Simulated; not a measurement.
# RbCo3: a trial structure relaxed, part 4 of 4

Where does RbCo3 go from the start given, ReO3 type (Pm-3m, No. 221)?

DFT r2SCAN, scalar-relativistic, plane waves, PAW. The steps go on from the part before.

### Step 5. Relaxation repeated from the new cell (candidate A)

input.yaml reads:

```yaml
crystal:
  lattice:
    - [6.4019070087, 0.0, 0.0]
    - [0.0, 6.4019070087, 0.0]
    - [0.0, 0.0, 6.4019070087]
  atoms:
    - { symbol: Rb, position: [0.0, 0.0, 0.0] }
    - { symbol: Co, position: [0.5, 0.0, 0.0], spin: 2.65 }
    - { symbol: Co, position: [0.0, 0.5, 0.0], spin: 2.65 }
    - { symbol: Co, position: [0.0, 0.0, 0.5], spin: 2.65 }
basis:
  ecutwfc: 500
kpoints:
  mp_grid: { grid: [8, 8, 8] }
hamiltonian:
  xc: r2scan
scf:
  occupations: { method: gaussian, width: 0.1 }
output:
  forces: true
  stress: true
  eigenvalues: true
  populations: true
magnetization:
  spin_polarized: true
relax:
  adjacent_minimum: "off"
  f_tol: 0.01
  max_steps: 80
  cell: { stress_tol: 0.05 }
```

Command:

```sh
$ dft run input.yaml --threads 1 --pin off --max-ram 2560MiB --backend cpu --events-out ev --progress --plain --runs-dir out
```

What it wrote:

```text
Warning: RAYON_NUM_THREADS=1 ignored (pool sized by the plan → 1); use --threads N
Engine: dft, x86_64-unknown-linux-gnu
Pseudopotentials: kind: paw
Pseudopotential: Rb, paw, valence charge 9, recommended cutoff 500 eV (meta_gga), Rb.paw
Pseudopotential: Co, paw, valence charge 17, recommended cutoff 500 eV (meta_gga), Co.paw
Functional definition: r2SCAN
  parameter k0 = 0.174
  parameter k1 = 0.065
  parameter a1 = 4.9479
  exchange = r2scan_x(k0 = k0, k1 = k1, a1 = a1)
  correlation = r2scan_c
Crystal: 4 atoms, lattice volume = 262.378 Å³
Basis set: ecut = 500 eV, 6667 PW (Γ), exchange–correlation on 192×192×192 points (64 copies of the dense FFT grid, shifted against one another)
Bands: 41, of which v1, the nominal top of the filled ones, is band 30 counted from 1 (29 counted from 0)
Symmetry: 48 space group operations
Space group: Pm-3m (ITA 221), of the structure as read, at distance tolerance 6.4e-5 Å
Magnetic group: BNS 221.92 (UNI 1594), of the structure as read, at distance tolerance 6.4e-5 Å
k-points: 35 of 512
Non-local potential: Rb, projectors of the file, l = 0: 3, l = 1: 2, l = 2: 2
Non-local potential: Co, projectors of the file, l = 0: 3, l = 1: 2, l = 2: 3, l = 3: 1
PAW form: soft (Blöchl's): semilocal exchange-correlation on the pseudo side does not see the compensation charge
PAW frozen core: Rb, regenerated for the run's functional (the file was generated under x = pbe(κ = 0.804, μ = 0.2195149727645171), c = pbe(β = 0.06672455060314922))
PAW frozen core: Co, regenerated for the run's functional (the file was generated under x = pbe(κ = 0.804, μ = 0.2195149727645171), c = pbe(β = 0.06672455060314922))
PAW one-centre angular grid: Rb, 302 points (default); XC on 160 Gauss nodes
PAW one-centre angular grid: Co, 590 points (default); XC on 160 Gauss nodes
Initial density: superposition of atomic densities (chi_scale 0.1, normalization cell, long waves kept (reshape's long-wave potential 0.00 eV rms))
Starting moments: Σ|m| = 7.95 μB on 3 of 4 sites
Initial wavefunctions: pseudopotential atomic-orbital guess
Functional: x = r2scan, c = r2scan; τ floored in thin density (d = 2e-4 eV/Å³)
iter 1 solved again at ethr=1.06e-3 eV; its pass at ethr=3.10e-3 eV (dr2=6.37e-1 eV) is discarded
SCF iter   1: F=—  HF=-18656.299095 eV  |F-HF|=—  |Δ(HF+E_count)|=         —  Δρ=1.66e-2 (↑8.32e-3 ↓1.66e-2)  dr2=6.75e-1  dr2_τ=1.50e-2  dr2_m=2.75e-1  M=8.000 μB ∫|m|=8.371 μB  β_m=1.00  ethr=1.06e-3  ⟨swp⟩=2.1  Hψ=17866  notcnv=0
Mixer restart at iter 1: flushing history
preconditioner: auto → none  [metal: Δε(μ)=0.000 eV  Ē_g=5.963 eV  σ=0.100 eV  W_gap=0.00  n_scr=32 (ndim 8)  ℏωp=13.4 eV  f_vac=0.357  D(μ)=50.24/eV (n_scr^D=894)  sad-step TF]
SCF iter   2: F=—  HF=-18657.078601 eV  |F-HF|=—  |Δ(HF+E_count)|=         —  Δρ=2.53e-2 (↑6.12e-3 ↓2.53e-2)  dr2=1.03e0  dr2_τ=1.35e-2  dr2_m=2.59e-1  M=8.000 μB ∫|m|=8.429 μB  β_m=1.00  ethr=1.06e-3  ⟨swp⟩=2.9  Hψ=5145  notcnv=0  defer=71
Mixer restart at iter 2: flushing history
SCF iter   3: F=—  HF=-18658.241217 eV  |F-HF|=—  |Δ(HF+E_count)|=         —  Δρ=1.92e-2 (↑9.50e-3 ↓1.92e-2)  dr2=5.40e-1  dr2_τ=8.72e-3  dr2_m=6.94e-2  M=8.000 μB ∫|m|=8.442 μB  β_m=1.00  ethr=1.06e-3  ⟨swp⟩=3.4  Hψ=6459  notcnv=0  defer=142
Mixer restart at iter 3: flushing history
SCF iter   4: F=—  HF=-18659.012311 eV  |F-HF|=—  |Δ(HF+E_count)|=   7.71e-1  Δρ=1.15e-2 (↑9.56e-3 ↓1.15e-2)  dr2=2.49e-1  dr2_τ=6.55e-3  dr2_m=8.47e-3  M=8.000 μB ∫|m|=8.387 μB  β_m=1.00  ethr=9.00e-4  ⟨swp⟩=2.4  Hψ=3530  notcnv=0  defer=144  κ⁻¹=1.0e0(r=1)
SCF iter   5: F=—  HF=-18660.206493 eV  |F-HF|=—  |Δ(HF+E_count)|=         —  Δρ=5.27e-3 (↑5.27e-3 ↓4.36e-3)  dr2=3.73e-2  dr2_τ=1.98e-3  dr2_m=2.37e-3  M=8.000 μB ∫|m|=8.316 μB  β_m=1.00  ethr=4.16e-4  ⟨swp⟩=3.1  Hψ=5304  notcnv=0  defer=159
Mixer restart at iter 5: flushing history
[... 30 lines left out ...]
SCF 1 converged in 34 iterations: F = -18660.654460 eV  dr2 = 2.10e-8
relax step   1: F+E_penalty+E_count = -18660.65445998 eV  Δ(F+E_penalty+E_count) = +0.000e0 eV  max|allowed force component| = 3.201e-28 eV/Å  Δτ_max = 0.0000 Å  P = -0.033 GPa  Ω = 262.378 Å³  (34 SCF iters, dr2 threshold 1.00e-7 eV, accepted)
Initial density: handed on by an earlier stage of this run
Starting moments: Σ|m| = 7.95 μB on 3 of 4 sites; this step starts from the density that it was given
Initial wavefunctions: pseudopotential atomic-orbital guess (no wavefunctions were taken with the density)
[... 2 lines left out ...]
preconditioner: auto → none  [metal: Δε(μ)=0.035 eV  Ē_g=6.075 eV  σ=0.100 eV  W_gap=0.20  n_scr=18 (ndim 8)  ℏωp=13.4 eV  f_vac=0.389  D(μ)=3.98/eV (n_scr^D=18)]
[... 4 lines left out ...]
SCF iter   6: F=—  HF=-18660.654460 eV  |F-HF|=—  |Δ(HF+E_count)|=   1.02e-8  Δρ=3.88e-6 (↑2.01e-6 ↓3.88e-6)  dr2=6.33e-9  dr2_τ=3.01e-10  dr2_m=1.86e-8  M=8.000 μB ∫|m|=8.014 μB  β_m=1.00  ethr=1.59e-11  ⟨swp⟩=1.0  Hψ=2870  notcnv=0  κ⁻¹=2.3e-6(r=5)
SCF iter   7: F=—  HF=-18660.654460 eV  |F-HF|=—  |Δ(HF+E_count)|=  9.39e-10  Δρ=3.75e-6 (↑1.95e-6 ↓3.75e-6)  dr2=5.85e-9  dr2_τ=2.81e-10  dr2_m=1.74e-8  M=8.000 μB ∫|m|=8.014 μB  β_m=1.00  ethr=1.05e-11  ⟨swp⟩=1.0  Hψ=2870  notcnv=0  κ⁻¹=2.9e-8(r=6)
SCF iter   8: F=—  HF=-18660.654460 eV  |F-HF|=—  |Δ(HF+E_count)|=   7.26e-9  Δρ=2.52e-6 (↑1.33e-6 ↓2.52e-6)  dr2=2.76e-9  dr2_τ=1.37e-10  dr2_m=7.89e-9  M=8.000 μB ∫|m|=8.014 μB  β_m=1.00  ethr=9.76e-12  ⟨swp⟩=1.5  Hψ=3087  notcnv=0  κ⁻¹=2.9e-8(r=7)
SCF iter   9: F=—  HF=-18660.654460 eV  |F-HF|=—  |Δ(HF+E_count)|=   3.41e-9  Δρ=1.95e-6 (↑1.06e-6 ↓1.95e-6)  dr2=1.64e-9  dr2_τ=8.76e-11  dr2_m=4.80e-9  M=8.000 μB ∫|m|=8.014 μB  β_m=1.00  ethr=4.60e-12  ⟨swp⟩=1.0  Hψ=2870  notcnv=0  κ⁻¹=9.3e-9(r=8)
SCF iter  10: F=—  HF=-18660.654460 eV  |F-HF|=—  |Δ(HF+E_count)|=   1.07e-8  Δρ=4.29e-7 (↑1.48e-7 ↓4.29e-7)  dr2=1.72e-10  dr2_τ=2.38e-12  dr2_m=1.89e-10  M=8.000 μB ∫|m|=8.014 μB  β_m=1.00  ethr=2.73e-12  ⟨swp⟩=2.0  Hψ=4980  notcnv=0  κ⁻¹=1.7e-7(r=8)
SCF iter  11: F=—  HF=-18660.654460 eV  |F-HF|=—  |Δ(HF+E_count)|=  1.27e-10  Δρ=2.41e-7 (↑6.66e-8 ↓2.41e-7)  dr2=9.92e-11  dr2_τ=9.89e-13  dr2_m=5.00e-11  M=8.000 μB ∫|m|=8.014 μB  β_m=1.00  ethr=1.00e-12  ⟨swp⟩=1.1  Hψ=2877  notcnv=0  κ⁻¹=6.6e-7(r=8)
SCF iter  12: F=—  HF=-18660.654460 eV  |F-HF|=—  |Δ(HF+E_count)|=  5.68e-10  Δρ=1.90e-7 (↑8.16e-8 ↓1.90e-7)  dr2=5.64e-11  dr2_τ=8.46e-13  dr2_m=3.70e-11  M=8.000 μB ∫|m|=8.014 μB  β_m=1.00  ethr=1.00e-12  ⟨swp⟩=1.5  Hψ=3405  notcnv=0  κ⁻¹=7.4e-7(r=8)
SCF iter  13: F=—  HF=-18660.654460 eV  |F-HF|=—  |Δ(HF+E_count)|=  1.06e-10  Δρ=1.53e-7 (↑6.55e-8 ↓1.53e-7)  dr2=5.24e-11  dr2_τ=1.11e-12  dr2_m=2.02e-11  M=8.000 μB ∫|m|=8.014 μB  β_m=1.00  ethr=1.00e-12  ⟨swp⟩=1.0  Hψ=2870  notcnv=0  κ⁻¹=1.1e-6(r=8)
SCF iter  14: F=—  HF=-18660.654460 eV  |F-HF|=—  |Δ(HF+E_count)|=   1.50e-9  Δρ=1.10e-7 (↑7.96e-8 ↓1.10e-7)  dr2=8.69e-12  dr2_τ=2.84e-12  dr2_m=1.74e-11  M=8.000 μB ∫|m|=8.014 μB  β_m=1.00  ethr=1.00e-12  ⟨swp⟩=2.5  Hψ=5090  notcnv=0  κ⁻¹=1.0e-6(r=8)
SCF iter  15: F=-18660.654460 eV  HF=-18660.654460 eV  |F-HF|=1.46e-11  |Δ(HF+E_count)|=  3.64e-10  Δρ=3.63e-8 (↑3.51e-8 ↓3.63e-8)  dr2=3.14e-13  dr2_τ=9.60e-14  dr2_m=2.86e-12  M=8.000 μB ∫|m|=8.014 μB  ethr=1.00e-12  ⟨swp⟩=3.4  Hψ=11224  notcnv=0
SCF 2 converged in 15 iterations: F = -18660.654460 eV  dr2 = 3.14e-13
relax step   2: F+E_penalty+E_count = -18660.65445999 eV  Δ(F+E_penalty+E_count) = -1.597e-8 eV  max|allowed force component| = 3.171e-28 eV/Å  Δτ_max = 0.0000 Å  P = -0.034 GPa  Ω = 262.378 Å³  stress off target by 3.35e-2 GPa  SCF on the basis re-selected at this cell (its energy is not comparable with the rows above)  (15 SCF iters)
basis re-selected at this cell: Δ(F+E_penalty+E_count) = -1.597e-8 eV, ΔP = -0.000 GPa vs the last step (what re-selecting the basis moved, of the pressure what is left beyond the Pulay correction that the steps carried, after the strain that the cell walked since its last selection, with what the two solves' SCF thresholds leave and, on support functions, any second-order correction that the steps lacked; it is no measure of the basis error at this ecutwfc). This SCF's stress stands 3.35e-2 GPa from its target on what of the cell is left free (relax.cell.stress_tol is 5.00e-2 GPa) and its largest allowed force component is 3.17e-28 eV/Å (relax.f_tol is 1.00e-2 eV/Å): within both
an SCF from ferrimagnetic starting moments (0.00, 2.65, -2.65, 2.65 Bohr magnetons, atom by atom) was not made, so that it is not known whether that order lies lower: the deck asks for what bars it, or types moments that do (magnetization.spin_polarized, in the input reference, names some of the keys), or the run goes by scf.lower_state_search: light, the default, which as a rule tries one only behind a close that has lost an order of both signs, or on which an open d or half-filled 4f shell of a PAW file has lost a moment that was set nearer to Hund's than to what is left; or, under a Hubbard U, one that names an f shell that the input leaves bare beside given moments, or a larger moment for a shell of low spin that is given one. standard, with a start from the atoms, tries one behind each close (in a relaxation, ahead of its steps or at their end). To set out from that order, type those moments (crystal.atoms[].spin; where shells were raised to Hund's moment, beside crystal.symmetry.detect: false) under scf.lower_state_search: light. The bands of the close that named these starting moments, or of the one ahead of a search that led to it (under cold or Methfessel-Paxton smearing those of the Gaussian ahead of it) read a cost of +84.67 meV for the turn to them, carried on from a small turn (+84.67 by the pairs of d shells alone)
SCF converged after 15 iterations
Stability not checked: this state was not tested for a lower state beside it, because the mixer in use, unlike msr1, does not test its closes by its own steps (another_mixer; see scf.mixing.algorithm and scf.lower_state_search)
Magnetization: 8.0000 μB (34.0000 up, 26.0000 down)
Absolute magnetization: 8.0141 μB (∫|ρ↑−ρ↓|, with the PAW one-centre terms)
Spin contamination: 0.0287 ħ² per cell (⟨S²⟩ above its minimum at these occupations)
Per-site moments (μB) at R_I (Å): [(0.05152188180225297, 1.320393320544375), (2.4078672885753236, 1.320393320544375), (2.407867288575323, 1.320393320544375), (2.407867288575323, 1.320393320544375)]
Free energy (F): -18660.654460 eV
Harris-Foulkes:  -18660.654460 eV  (|F-HF|=1.46e-11)
Internal energy: -18660.634482 eV  (E = F + TS)
E sigma→0 (E₀):  -18660.644471 eV
Entropy (-TS):   -0.019978 eV (-4.995 meV/atom)
Fermi energy:    0.372213 eV
--- Per-component energies (eV) ---
  E_band       = -1796.778674
  E_kinetic    = 1541.376405
  E_local      = -16885.449603  (includes V_loc(G=0)·N_el)
  E_nonlocal   = 1600.718246
  E_hartree    = 7169.497867
  E_xc         = -575.948591
  E_vxc        = -812.246276  (∫ρ·V_xc dr)
  E_paw        = -7249.764913  (= ΣΔE_a)
  E_vpaw       = -1633.362979  (= ΣTr[D̂ρ^β])
  E_aug_tail   = 0.000106  (compensation charges beyond the density's cutoff)
  E_vtau       = 53.189647  (kinetic-family band-sum trace: ∫τ·v_τ [+ j·A + Jᵃ·Aᵃ] dr)
  E_ewald      = -4260.031452
  E_core_change = -1.032546  (= ΣΔE_core)
  E_smearing   = -0.019978  (= −TS)
  E_closure    = 0.000000  (closes the sum)
  Σ components = -18660.654460   (vs F -18660.654460, Δ=0.00e0)
--- Forces (eV/Å), atoms counted from 1 ---
  atom   1  Rb    -0.00000000     0.00000000     0.00000000
  atom   2  Co     0.00000000    -0.00000000    -0.00000000
  atom   3  Co     0.00000000    -0.00000000    -0.00000000
  atom   4  Co     0.00000000    -0.00000000    -0.00000000
  max |Σ_I F_I| component: 1.25e-27 eV/Å
--- Stress (GPa, compression-positive) ---
       -0.033544       0.000000       0.000000
       -0.000000      -0.033544       0.000000
        0.000000       0.000000      -0.033544
  P = ⅓ Tr σ = -0.0335 GPa (-0.335 kbar)
--- Band table (eV; the first three rows and the last of 70) ---
  k-point 0 ↑: bands = ["-98.6409", "-98.6409", "-98.6409", "-60.5616", "-60.5616", "-60.5616", "-60.5428", "-60.5428", "-60.5428", "-60.5428", "-60.5428", "-60.5428", "-28.2640", "-11.8771", "-11.8771", "-11.8771", "-2.5785", "-2.4535", "-2.4535", "-2.2734", "-2.2734", "-2.2734", "-2.1897", "-1.3351", "-1.3351", "-1.3351", "-1.2394", "-1.2394", "-1.0949", "-1.0949", "-1.0949", "-1.0665", "-0.2744", "-0.2744", "2.6007", "2.6007", "2.6007", "4.7854", "4.7854", "4.7854", "5.2345"]
  k-point 1 ↑: bands = ["-98.6409", "-98.6409", "-98.6409", "-60.5616", "-60.5616", "-60.5616", "-60.5428", "-60.5428", "-60.5428", "-60.5428", "-60.5428", "-60.5428", "-28.2640", "-11.8810", "-11.8771", "-11.8771", "-2.5558", "-2.4534", "-2.4403", "-2.2736", "-2.2736", "-2.2731", "-2.1547", "-1.3352", "-1.3256", "-1.3256", "-1.2370", "-1.2299", "-1.1033", "-1.1033", "-1.0949", "-1.0701", "-0.3350", "-0.2713", "2.5938", "2.6429", "2.6429", "4.5419", "4.5419", "4.6183", "5.3391"]
  k-point 2 ↑: bands = ["-98.6409", "-98.6409", "-98.6409", "-60.5616", "-60.5616", "-60.5616", "-60.5428", "-60.5428", "-60.5428", "-60.5428", "-60.5428", "-60.5428", "-28.2639", "-11.8904", "-11.8771", "-11.8771", "-2.5222", "-2.4533", "-2.4000", "-2.2742", "-2.2742", "-2.2726", "-2.0398", "-1.3354", "-1.2991", "-1.2991", "-1.2270", "-1.2045", "-1.1272", "-1.1272", "-1.0949", "-1.0810", "-0.5076", "-0.2635", "2.6481", "2.7690", "2.7690", "4.0891", "4.0891", "4.3014", "4.8348"]
  k-point 34 ↓: bands = ["-95.2097", "-95.2097", "-95.2097", "-57.2910", "-57.2909", "-57.2909", "-57.2247", "-57.2247", "-57.2247", "-57.2247", "-57.2247", "-57.2247", "-28.2158", "-11.8530", "-11.8530", "-11.8530", "-0.1363", "-0.1363", "-0.1363", "0.0443", "0.0443", "0.0443", "0.2676", "0.2676", "0.2676", "0.8859", "0.8859", "0.8859", "1.8576", "2.2438", "2.2438", "2.2438", "2.5283", "2.7995", "2.7995", "2.7995", "2.9183", "2.9183", "4.6671", "4.6671", "5.2287"]
--- Relaxed structure (1 steps of the walk, 1 accepted, 1 SCFs on fresh bases) ---
  F+E_penalty+E_count = -18660.65445999 eV   max|allowed force component| = 3.171e-28 eV/Å   (the final SCF, on the basis selected at the relaxed cell)
  cell:  # Å, volume = 262.3784 Å³
    - [6.4019070087, 0.0, 0.0]
    - [0.0, 6.4019070087, 0.0]
    - [0.0, 0.0, 6.4019070087]
  atoms:
    - { symbol: Rb, position: [0.0, 0.0, 0.0] }
    - { symbol: Co, position: [0.49999999999999994, 0.0, 0.0] }
    - { symbol: Co, position: [0.0, 0.49999999999999994, 0.0] }
    - { symbol: Co, position: [0.0, 0.0, 0.49999999999999994] }
--- Löwdin populations: 4 sites ---
  site symbol       q [e]    m [muB]
     0     Rb      8.6583    -0.0506
     1     Co     17.0127     2.6977
     2     Co     17.0127     2.6977
     3     Co     17.0127     2.6977
  spilling = 0.005062 (of n_electrons = 60.000000)
```

Run time: 3.2 min. Hardware: 1 thread of Intel Xeon 6975P-C (Granite Rapids), shared host; peak memory 1.6 GiB.

Relaxation path:

```
step  E - E(step 1) (eV/cell)  largest force component (eV/Å)  pressure (GPa)  volume (Å³)
   1                   0.0000                          0.0000           -0.03       262.38
   2                   0.0000                          0.0000           -0.03       262.38
```

Step 1 is the start. Step 2 repeats the geometry before it on a plane-wave basis chosen anew for that cell, so its energy need not be comparable with the rows above.

|  | before | after | change |
| --- | --- | --- | --- |
| a (Å) | 6.402 | 6.402 | 0.0 % |
| b (Å) | 6.402 | 6.402 | 0.0 % |
| c (Å) | 6.402 | 6.402 | 0.0 % |
| volume (Å³/atom) | 65.59 | 65.59 | 0.0 % |
| shortest distance (Å) | 3.201 | 3.201 | 0.0 % |
| space group (0.01 Å) | Pm-3m | Pm-3m | same |

Forces and stress were held to the start's 48 operations: a distortion of lower symmetry was not tested.

Site by site:

```
atom  moment in the atom's sphere (μB)  Löwdin electrons
 Rb1                              0.05              8.66
 Co2                              2.41             17.01
 Co3                              2.41             17.01
 Co4                              2.41             17.01
```

The Löwdin counts miss 0.30 of the 60 electrons, which the atomic orbitals do not span, so they are no charges.

### Step 6. Results

The summary covers parts 1 to 4.

Formation energies count from the elements, computed with the same settings in runs not shown here.

Rows marked E are candidates relaxed earlier by the same steps.

| candidate | start | space group at the end | atoms | volume (Å³/atom) | energy above the lowest (meV/atom) | gap on the mesh (eV) | formation energy (eV/atom) | largest moment (μB) |
| --- | --- | --- | --- | --- | --- | --- | --- | --- |
| E1 | Cu3Au (L1_2) type (Pm-3m, No. 221) | Pm-3m | 4 | 18.88 | 0.0 | 0.00 | +1.546 | 2.01 |
| A | ReO3 type (Pm-3m, No. 221) | Pm-3m | 4 | 65.59 | 1437.5 | 0.00 | +2.983 | 2.41 |

**Reading.** The lowest is E1, in Pm-3m; A follows 1438 meV/atom higher. The ranking holds among these candidates alone. The lowest formation energy here, +1.55 eV/atom, is positive, so the elements lie lower than the structures tried; another structure of the compound can lie lower. The magnetic state reached may not be the lowest one.
